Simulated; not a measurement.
# Hf3ZrTe8: a closer look at a trial structure

Aim: for this structure of Hf3ZrTe8, see whether it has a gap, which orbitals make up the states near it and how charge is shared and repeat the electronic structure at other levels of theory.

Program: an electronic-structure code. Level of theory: DFT PBE, scalar-relativistic, plane waves, PAW, unless a step names another level. These are calculated values, not measurements.

## 1. Starting point

It takes space group P2/m (No. 10, monoclinic). The conventional cell has a = 9.944 Å, b = 3.969 Å, c = 9.951 Å, α = 90.00°, β = 92.16°, γ = 90.00°. Around Zr (site symmetry 2/m) lie 6 Te at 2.92 Å. Around Hf (site symmetry m) lie 6 Te at 2.89 to 2.91 Å. Hf (site symmetry 2/m) is surrounded by 6 Te at 2.90 Å. Around Te (site symmetry m) lie 3 Hf at 2.90 to 2.91 Å. Te (site symmetry m) has 3 Hf at 2.90 Å in its first shell of neighbours. Around Te (site symmetry m) lie 1 Hf at 2.89 Å and 2 Zr at 2.92 Å. Te (site symmetry m) is surrounded by 2 Hf at 2.90 Å and 1 Zr at 2.92 Å.

Coordinates:

```cif
data_structure
_symmetry_space_group_name_H-M 'P 1'
_symmetry_Int_Tables_number 1
_cell_length_a 9.9441
_cell_length_b 3.9692
_cell_length_c 9.9512
_cell_angle_alpha 90.000
_cell_angle_beta 92.160
_cell_angle_gamma 90.000
_cell_volume 392.49
loop_
_atom_site_label
_atom_site_type_symbol
_atom_site_fract_x
_atom_site_fract_y
_atom_site_fract_z
_atom_site_occupancy
Zr1 Zr 0.50000 0.50000 0.50000 1
Hf1 Hf 0.74944 0.00000 0.74925 1
Hf2 Hf 0.00000 0.50000 0.00000 1
Hf3 Hf 0.25056 0.00000 0.25075 1
Te1 Te 0.79286 0.00000 0.03981 1
Te2 Te 0.04276 0.50000 0.28980 1
Te3 Te 0.29019 0.00000 0.54010 1
Te4 Te 0.54304 0.50000 0.79170 1
Te5 Te 0.45696 0.50000 0.20830 1
Te6 Te 0.70981 0.00000 0.45990 1
Te7 Te 0.95724 0.50000 0.71020 1
Te8 Te 0.20714 0.00000 0.96019 1
```

It is the end of an earlier relaxation with the same method, from a generated guess; it is a trial structure. At a tolerance of 0.05 Å it has space group P2/m (No. 10); it has 32.71 Å³/atom, an uncorrected energy of -0.84 eV/atom over the elements.

## 2. Bands, states and charges

Input file input.yaml:

```yaml
crystal:
  lattice:
    - [9.9441042, 0.0, 0.0]
    - [0.0, 3.9691638, 0.0]
    - [-0.3750446, 0.0, 9.9440837]
  atoms:
    - { symbol: Zr, position: [0.5, 0.5, 0.5] }
    - { symbol: Hf, position: [0.749441, 0.0, 0.749248] }
    - { symbol: Hf, position: [0.0, 0.5, 0.0] }
    - { symbol: Hf, position: [0.250559, 0.0, 0.250752] }
    - { symbol: Te, position: [0.792863, 0.0, 0.039806] }
    - { symbol: Te, position: [0.042756, 0.5, 0.289802] }
    - { symbol: Te, position: [0.290186, 0.0, 0.540104] }
    - { symbol: Te, position: [0.543036, 0.5, 0.791696] }
    - { symbol: Te, position: [0.456964, 0.5, 0.208304] }
    - { symbol: Te, position: [0.709814, 0.0, 0.459896] }
    - { symbol: Te, position: [0.957244, 0.5, 0.710198] }
    - { symbol: Te, position: [0.207137, 0.0, 0.960194] }
basis:
  ecutwfc: 420
kpoints:
  mp_grid: { grid: [4, 10, 4] }
  band_path:
    path:
      - [0.0, 0.0, 0.0]
      - [0.0, 0.5, 0.0]
      - [0.0, 0.5, 0.5]
      - [0.0, 0.0, 0.5]
      - [0.0, 0.0, 0.0]
      - [-0.5, 0.0, 0.5]
      - [-0.5, 0.5, 0.5]
      - [0.0, 0.5, 0.0]
      - [-0.5, 0.5, 0.0]
      - [-0.5, 0.0, 0.0]
      - [0.0, 0.0, 0.0]
    npoints: 10
hamiltonian:
  xc: pbe
scf:
  occupations: { method: gaussian, width: 0.1 }
  n_extra_bands: 30
output:
  forces: true
  stress: true
  eigenvalues: true
  populations: true
  dos: { projected: true, de: 0.02, nscf_kmesh: { grid: [5, 12, 5] } }
  bader: false
  write_density: true
  write_potential: true
  elf: true
  volumetric_format: npy
```

Run with:

```console
> dft run input.yaml --threads 4 --pin off --max-ram 8192MiB --backend cpu --events-out ev --progress --plain --runs-dir out
```

The program printed:

```text
Warning: RAYON_NUM_THREADS=4 ignored (pool sized by the plan → 4); use --threads N
scf.n_extra_bands = 30 over 109 filled bands (N_el = 218.0): the run solves 139 bands
Engine: dft, aarch64-unknown-linux-gnu
Pseudopotentials: kind: paw
Pseudopotential: Zr, paw, valence charge 12, recommended cutoff 420 eV (normal), Zr.paw
Pseudopotential: Hf, paw, valence charge 26, recommended cutoff 420 eV (normal), Hf.paw
Pseudopotential: Te, paw, valence charge 16, recommended cutoff 420 eV (normal), Te.paw
Functional definition: PBE
  parameter kappa = 0.804
  parameter beta = 0.06672455060314922
  exchange = pbe_x(kappa = kappa, mu = beta*pi^2/3)
  correlation = pbe_c(beta = beta)
Crystal: 12 atoms, lattice volume = 392.491 Å³
Basis set: ecut = 420 eV, 7677 PW (Γ), exchange–correlation on 144×54×144 points (8 copies of the dense FFT grid, shifted against one another)
Bands: 139, of which v1, the nominal top of the filled ones, is band 109 counted from 1 (108 counted from 0)
Symmetry: 4 space group operations
Space group: P2/m (ITA 10), of the structure as read, at distance tolerance 7.3e-5 Å
k-points: 60 of 160
Non-local potential: Zr, projectors of the file, l = 0: 3, l = 1: 2, l = 2: 2, l = 3: 2
Non-local potential: Hf, projectors of the file, l = 0: 3, l = 1: 2, l = 2: 2, l = 3: 3
Non-local potential: Te, projectors of the file, l = 0: 2, l = 1: 2, l = 2: 2, l = 3: 2
PAW form: soft (Blöchl's): semilocal exchange-correlation on the pseudo side does not see the compensation charge
PAW one-centre angular grid: Zr, 590 points (default); XC on 64 Gauss nodes
PAW one-centre angular grid: Hf, 590 points (default); XC on 64 Gauss nodes
PAW one-centre angular grid: Te, 590 points (default); XC on 64 Gauss nodes
Initial density: superposition of atomic densities (neutral atoms: chi_scale 0, normalization atom), corrected by the library's trained network
Initial wavefunctions: pseudopotential atomic-orbital guess
Functional: x = pbe(κ = 0.804, μ = 0.2195149727645171), c = pbe(β = 0.06672455060314922)
SCF iter   1: F=—  HF=-107197.705349 eV  |F-HF|=—  |Δ(HF+E_count)|=         —  Δρ=1.35e-3  dr2=1.21e-2  ethr=1.77e-3  ⟨swp⟩=5.9  Hψ=29907  notcnv=0  defer=172
preconditioner: auto → LDOS  [metal: Δε(μ)=0.011 eV  Ē_g=11.416 eV  σ=0.100 eV  W_gap=0.06  n_scr=102 (ndim 8)  ℏωp=19.3 eV  f_vac=0.104  D(μ)=2.55/eV (n_scr^D=8)  β→1.0]
SCF iter   2: F=—  HF=-107197.709737 eV  |F-HF|=—  |Δ(HF+E_count)|=   4.39e-3  Δρ=7.73e-4  dr2=1.45e-2  ethr=5.56e-6  ⟨swp⟩=2.1  Hψ=16096  notcnv=0  defer=311
SCF iter   3: F=—  HF=-107197.708136 eV  |F-HF|=—  |Δ(HF+E_count)|=   1.60e-3  Δρ=4.14e-4  dr2=3.26e-3  ethr=5.56e-6  ⟨swp⟩=2.0  Hψ=12586  notcnv=0  defer=311
SCF iter   4: F=—  HF=-107197.707605 eV  |F-HF|=—  |Δ(HF+E_count)|=   5.31e-4  Δρ=9.62e-5  dr2=1.53e-4  ethr=1.49e-6  ⟨swp⟩=2.0  Hψ=8400  notcnv=0  defer=311
SCF iter   5: F=—  HF=-107197.707583 eV  |F-HF|=—  |Δ(HF+E_count)|=   2.29e-5  Δρ=2.62e-5  dr2=5.44e-6  ethr=7.03e-8  ⟨swp⟩=3.0  Hψ=14058  notcnv=0  defer=311
SCF iter   6: F=—  HF=-107197.707835 eV  |F-HF|=—  |Δ(HF+E_count)|=   2.52e-4  Δρ=8.02e-6  dr2=4.47e-7  ethr=2.49e-9  ⟨swp⟩=2.1  Hψ=13633  notcnv=0  defer=312
SCF iter   7: F=-107197.707835 eV  HF=-107197.707835 eV  |F-HF|=2.81e-8  |Δ(HF+E_count)|=   1.06e-7  Δρ=3.24e-6  dr2=5.47e-8  ethr=4.59e-11  ⟨swp⟩=15.9  Hψ=63725  notcnv=0
SCF 1 converged in 7 iterations: F = -107197.707835 eV  dr2 = 5.47e-8
NSCF: frozen V_eff on 101 k-points
NSCF: frozen V_eff on 91 k-points
SCF converged after 7 iterations
Free energy (F): -107197.707835 eV
Harris-Foulkes:  -107197.707835 eV  (|F-HF|=2.81e-8)
Internal energy: -107197.695163 eV  (E = F + TS)
E sigma→0 (E₀):  -107197.701499 eV
Entropy (-TS):   -0.012672 eV (-1.056 meV/atom)
Fermi energy:    9.695940 eV
--- Per-component energies (eV) ---
  E_band       = -2838.996886
  E_kinetic    = 3034.193053
  E_local      = -36825.407683  (includes V_loc(G=0)·N_el)
  E_nonlocal   = -6134.542841
  E_hartree    = 18874.530567
  E_xc         = -2052.001928
  E_vxc        = -1817.276307  (∫ρ·V_xc dr)
  E_paw        = -61033.459348  (= ΣΔE_a)
  E_vpaw       = 1154.944848  (= ΣTr[D̂ρ^β])
  E_aug_tail   = -0.001513  (compensation charges beyond the density's cutoff)
  E_ewald      = -23061.005471
  E_smearing   = -0.012672  (= −TS)
  E_closure    = -0.000000  (closes the sum)
  Σ components = -107197.707835   (vs F -107197.707835, Δ=0.00e0)
--- Forces (eV/Å), atoms counted from 1 ---
  atom   1  Zr     0.00000000     0.00000000     0.00000000
  atom   2  Hf    -0.00104972     0.00000000     0.00045058
  atom   3  Hf     0.00000000     0.00000000     0.00000000
  atom   4  Hf     0.00104972     0.00000000    -0.00045058
  atom   5  Te    -0.00305342     0.00000000     0.00423178
  atom   6  Te    -0.00288925     0.00000000     0.00500496
  atom   7  Te     0.00046208     0.00000000     0.00375270
  atom   8  Te    -0.00343609     0.00000000     0.00164907
  atom   9  Te     0.00343609     0.00000000    -0.00164907
  atom  10  Te    -0.00046208     0.00000000    -0.00375270
  atom  11  Te     0.00288925     0.00000000    -0.00500496
  atom  12  Te     0.00305342     0.00000000    -0.00423178
  max |Σ_I F_I| component: 1.73e-18 eV/Å
--- Stress (GPa, compression-positive) ---
        0.035249       0.000000      -0.003836
        0.000000       0.016431       0.000000
       -0.003836       0.000000       0.024376
  P = ⅓ Tr σ = 0.0254 GPa (0.254 kbar)
--- Band table (eV; the first three rows and the last of 60) ---
  k-point 0: bands = ["-53.2360", "-53.2243", "-53.2243", "-40.0335", "-26.6510", "-26.6505", "-26.6496", "-26.6495", "-26.6492", "-26.6482", "-26.6478", "-26.6476", "-26.6474", "-26.6469", "-26.6466", "-26.6459", "-26.6459", "-26.6450", "-26.6445", "-26.6427", "-26.6318", "-26.6315", "-26.6312", "-26.6310", "-26.6308", "-26.6307", "-26.6304", "-26.6302", "-26.6301", "-26.6299", "-26.6298", "-26.6292", "-26.6292", "-26.6290", "-26.6281", "-26.6274", "-26.6208", "-26.6200", "-26.6192", "-26.6191", "-26.6187", "-26.6187", "-26.6176", "-26.6169", "-21.8920", "-21.8601", "-21.8468", "-21.8425", "-21.8356", "-21.8334", "-21.8334", "-21.8189", "-21.8155", "-18.0621", "-18.0240", "-18.0154", "-3.2279", "-3.2158", "-3.2153", "-3.2148", "-3.2036", "-3.2028", "-3.2020", "-3.1999", "-3.1961", "-3.1950", "-3.1926", "-3.1887", "-3.1879", "-3.1853", "-3.1843", "-3.1841", "-3.1840", "-3.1840", "-3.1823", "-3.1776", "-3.1774", "-2.2454", "-1.5539", "-1.4613", "-1.1407", "-1.1230", "-1.0647", "-0.9185", "-0.7569", "4.7835", "4.9179", "6.0116", "6.1508", "6.2374", "6.3031", "6.3171", "7.1188", "7.2695", "7.2877", "7.4240", "7.5966", "7.6392", "7.6639", "7.7299", "7.7420", "8.3005", "8.3568", "8.5802", "8.8762", "8.9194", "9.3606", "9.7721", "10.0599", "10.0748", "10.1027", "10.1522", "10.4475", "10.5629", "10.5669", "11.5913", "11.8108", "11.8562", "12.0330", "12.0741", "12.1963", "12.7229", "12.9893", "13.0410", "13.2414", "13.5668", "13.5892", "13.6422", "13.8820", "14.1445", "14.2178", "14.4062", "14.6669", "14.8970", "15.4642", "15.5166", "15.5949", "16.6012", "16.7276"]
[... 3 lines left out ...]
--- Löwdin populations: 12 sites ---
  site symbol       q [e]
     0     Zr     11.5257
     1     Hf     25.5690
     2     Hf     25.5593
     3     Hf     25.5690
     4     Te     16.1385
     5     Te     16.1366
     6     Te     16.1524
     7     Te     16.1465
     8     Te     16.1465
     9     Te     16.1524
    10     Te     16.1366
    11     Te     16.1385
  spilling = 0.002886 (of n_electrons = 218.000000)
```

Wall time 6.6 min (4 threads of Arm Neoverse N1, shared host); peak memory 4 GiB.

Per atom:

| atom | Löwdin electrons |
| --- | --- |
| Zr1 | 11.53 |
| Hf2 | 25.57 |
| Hf3 | 25.56 |
| Hf4 | 25.57 |
| Te5 | 16.14 |
| Te6 | 16.14 |
| Te7 | 16.15 |
| Te8 | 16.15 |
| Te9 | 16.15 |
| Te10 | 16.15 |
| Te11 | 16.14 |
| Te12 | 16.14 |

The Löwdin counts miss 0.63 of the 218 electrons, which the atomic orbitals do not span, so they are no charges.

From bands.tsv, the levels nearest the Fermi level at the path's corners, in eV from the Fermi level:

| point | band 106 | band 107 | band 108 | band 109 | band 110 | band 111 | band 112 | band 113 |
| --- | --- | --- | --- | --- | --- | --- | --- | --- |
| Γ | -0.78 | -0.34 | 0.08 | 0.36 | 0.38 | 0.41 | 0.46 | 0.75 |
| Z | -1.34 | -1.34 | -0.94 | -0.92 | -0.13 | -0.11 | 1.26 | 1.43 |
| D | -1.84 | -1.82 | -1.79 | -1.76 | 0.65 | 0.67 | 0.82 | 0.85 |
| B | -0.84 | -0.84 | -0.22 | -0.21 | 0.12 | 0.21 | 0.75 | 0.85 |
| Γ | -0.78 | -0.34 | 0.08 | 0.36 | 0.38 | 0.41 | 0.46 | 0.75 |
| A | -0.80 | -0.80 | -0.14 | 0.26 | 0.29 | 0.34 | 0.43 | 0.85 |
| E | -1.81 | -1.76 | -1.15 | -1.13 | 0.06 | 0.10 | 1.24 | 1.34 |
| Z | -1.34 | -1.34 | -0.94 | -0.92 | -0.13 | -0.11 | 1.26 | 1.43 |
| C2 | -1.60 | -1.58 | -1.56 | -1.52 | 0.49 | 0.53 | 0.67 | 0.68 |
| Y2 | -0.91 | -0.90 | -0.32 | -0.32 | -0.04 | 0.05 | 0.77 | 0.87 |
| Γ | -0.78 | -0.34 | 0.08 | 0.36 | 0.38 | 0.41 | 0.46 | 0.75 |

States per cell in windows of 1 eV, from dos.tsv and pdos.tsv (zero at the Fermi level):

| from | to | total | Zr 4d | Hf 5d | Te 5p |
| --- | --- | --- | --- | --- | --- |
| -5 | -4 | 5.71 | 0.19 | 0.72 | 3.56 |
| -4 | -3 | 10.18 | 0.45 | 1.33 | 7.55 |
| -3 | -2 | 16.44 | 1.25 | 3.53 | 10.96 |
| -2 | -1 | 12.08 | 0.57 | 1.61 | 9.35 |
| -1 | 0 | 3.54 | 0.23 | 0.51 | 2.68 |
| 0 | 1 | 6.21 | 1.55 | 3.07 | 1.24 |
| 1 | 2 | 8.35 | 1.88 | 4.06 | 2.03 |
| 2 | 3 | 10.02 | 1.46 | 6.42 | 1.32 |
| 3 | 4 | 11.45 | 1.45 | 3.84 | 3.66 |
| 4 | 5 | 7.53 | 0.28 | 1.84 | 1.90 |
| 5 | 6 | 9.09 | 0.14 | 0.82 | 1.42 |

Below -5 eV lie 170 or so more states.

Density in a lattice plane of the grid's cell (edges 9.94 and 9.95 Å, at 0.500 of the third edge), which holds Zr and Hf and Te.

Values in e/Å³, 12 rows by 12 columns:
```
 2.23  0.22  0.09  0.05  0.02  0.06  0.24  0.25  0.08  0.04  0.07  0.30
 0.41  0.12  0.03  0.02  0.02  0.23  3.86  4.79  0.30  0.08  0.12  0.34
 4.63  0.25  0.02  0.01  0.02  0.25  4.32  4.36  0.31  0.11  0.32  4.61
 3.64  0.22  0.02  0.02  0.03  0.12  0.39  0.33  0.12  0.08  0.30  4.45
 0.22  0.06  0.02  0.05  0.09  0.21  1.45  0.27  0.07  0.05  0.08  0.23
 0.03  0.03  0.02  0.06  0.11  1.35  2.66  1.35  0.11  0.06  0.02  0.03
 0.22  0.23  0.08  0.05  0.07  0.27  1.45  0.21  0.09  0.05  0.02  0.06
 3.64  4.45  0.30  0.08  0.12  0.33  0.39  0.12  0.03  0.02  0.02  0.22
 4.63  4.61  0.32  0.11  0.31  4.36  4.32  0.25  0.02  0.01  0.02  0.25
 0.41  0.34  0.12  0.08  0.30  4.79  3.86  0.23  0.02  0.02  0.03  0.12
 2.23  0.30  0.07  0.04  0.08  0.25  0.24  0.06  0.02  0.05  0.09  0.22
35.47  2.13  0.11  0.06  0.02  0.03  0.04  0.03  0.02  0.06  0.11  2.13
```
Columns run along the first of these edges and rows up along the second, over one cell in 12 and 12 even steps from the bottom left corner. Atoms in the plane (fractional): Zr at (0.50, 0.50), Hf at (0.00, 0.00), Te at (0.04, 0.29), Te at (0.54, 0.79), Te at (0.46, 0.21), Te at (0.96, 0.71).

ELF in the same plane.

Ten even steps from '0' (0.00) to '9' (0.84):
```
982121100013665300011039
310111000169877741001112
753100000497524674113577
687200001686000476236655
268500000586202575357520
068610000278655663267400
579400000135666531147643
896100011102531110014777
531000122149894011000256
000000122177077122100000
565200011049894122100013
877741001113520111000169
534674113566653100000497
000476236655687200001686
202575357520268500000586
655663267400068610000278
777531147642579400000135
321110014777896100011101
993011000356631000112128
896121100000000000112169
```
Columns run along the first of these edges and rows up along the second, over one cell in 24 and 20 even steps from the bottom left corner. Atoms in the plane (fractional): Zr at (0.50, 0.50), Hf at (0.00, 0.00), Te at (0.04, 0.29), Te at (0.54, 0.79), Te at (0.46, 0.21), Te at (0.96, 0.71).

Both are smooth fields of the valence electrons: close to the nuclei they are not physical.

The highest ELF values outside the cores: 0.80 beside Te, off the lines to its neighbours, 1.4 Å from Te; 0.72 on the Te–Hf line, 1.3 Å from Te; 0.68 on the Te–Zr line, 1.3 Å from Te.

[end of part 1 of 2]
